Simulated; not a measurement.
**CH₂BrNO: how energies converge with the basis set**

How large a basis does CH₂BrNO need? Two functionals are run in growing sets.

Method: one geometry, several basis sets; program: unnamed code, Gaussian basis.

Levels to be run: PBE0-D4/def2-SVP; ωB97M-V/def2-SVP; PBE0-D4/def2-QZVPP; ωB97M-V/def2-QZVPP; the functionals' def2-TZVPP values are taken from earlier runs.

## (1) The geometry

The geometry comes from an earlier relaxation with PBE0-D4 in a triple-zeta def2 set; it is a stationary point.

SMILES `N=C(O)Br`, 6 atoms, charge 0, spin multiplicity 1.

Atoms are counted from 1 here; the program's logs count them from 0.

Bond lengths: N1–C2 1.249 Å, N1–H5 1.019 Å, C2–O3 1.341 Å, C2–Br4 1.889 Å, O3–H6 0.966 Å. Angles: C2–N1–H5 113.2°, N1–C2–O3 131.1°, N1–C2–Br4 120.0°, O3–C2–Br4 108.9°, C2–O3–H6 108.9°.

As a file:

| atom | x (Å) | y (Å) | z (Å) |
| --- | --- | --- | --- |
| N1 | 0.0689 | 0.7903 | -0.8884 |
| C2 | -0.2943 | -0.1662 | -0.1721 |
| O3 | 0.2041 | -0.6460 | 0.9766 |
| Br4 | -1.7906 | -1.2061 | -0.6710 |
| H5 | 0.8848 | 1.2782 | -0.5226 |
| H6 | 0.9692 | -0.1141 | 1.2313 |

## (2) PBE0-D4 in def2-SVP

in.yaml reads:

```yaml
crystal:
  periodic: [false, false, false]
  atoms:
    - {symbol: N, position_ang: [0.068919, 0.790275, -0.888393]}
    - {symbol: C, position_ang: [-0.294265, -0.166165, -0.172085]}
    - {symbol: O, position_ang: [0.204138, -0.645969, 0.976571]}
    - {symbol: Br, position_ang: [-1.790606, -1.206140, -0.670972]}
    - {symbol: H, position_ang: [0.884805, 1.278208, -0.522583]}
    - {symbol: H, position_ang: [0.969209, -0.114113, 1.231261]}
basis:
  gaussian: {orbitals: def2-SVP}
hamiltonian: {xc: pbe0, dispersion: d4}
output: {orbitals: {seedname: orbitals}}
```

Command:

```bash
dft run in.yaml --threads 2 --pin off --events-out ev --progress --plain --max-ram 4352MiB
```

After this run come: ωB97M-V in def2-SVP; PBE0-D4 in def2-QZVPP; ωB97M-V in def2-QZVPP.

Before running them: what should the planned runs give, taken together? Wanted: PBE0-D4: double and triple zeta above quadruple; ωB97M-V: double and triple zeta above quadruple.

As calculated:

| quantity | value |
| --- | --- |
| PBE0-D4: double and triple zeta above quadruple | 15.64, 1.68 eV |
| ωB97M-V: double and triple zeta above quadruple | 15.69, 1.62 eV |

For PBE0-D4 the step from double to triple zeta gains 13.96 eV and the next only 1.68 eV. These are total energies; as a rule much of such shifts cancels in differences, which this series doesn't test. The LUMO of ωB97M-V is positive and keeps falling with the basis (2.00 to 0.89 eV): an unbound level that the basis holds in place.

Wall time of the runs with 6 atoms in the input: PBE0-D4/def2-SVP single point, 1 s; PBE0-D4/def2-TZVPP single point, 2.2 s; wB97M-V/def2-SVP single point, 4.3 s; PBE0-D4/def2-QZVPP single point, 5.5 s; wB97M-V/def2-TZVPP single point, 8 s; wB97M-V/def2-QZVPP single point, 14 s. They ran on 2 threads of Arm Neoverse V2. This isn't a like-for-like benchmark. The hosts were shared, and the program was a development build.
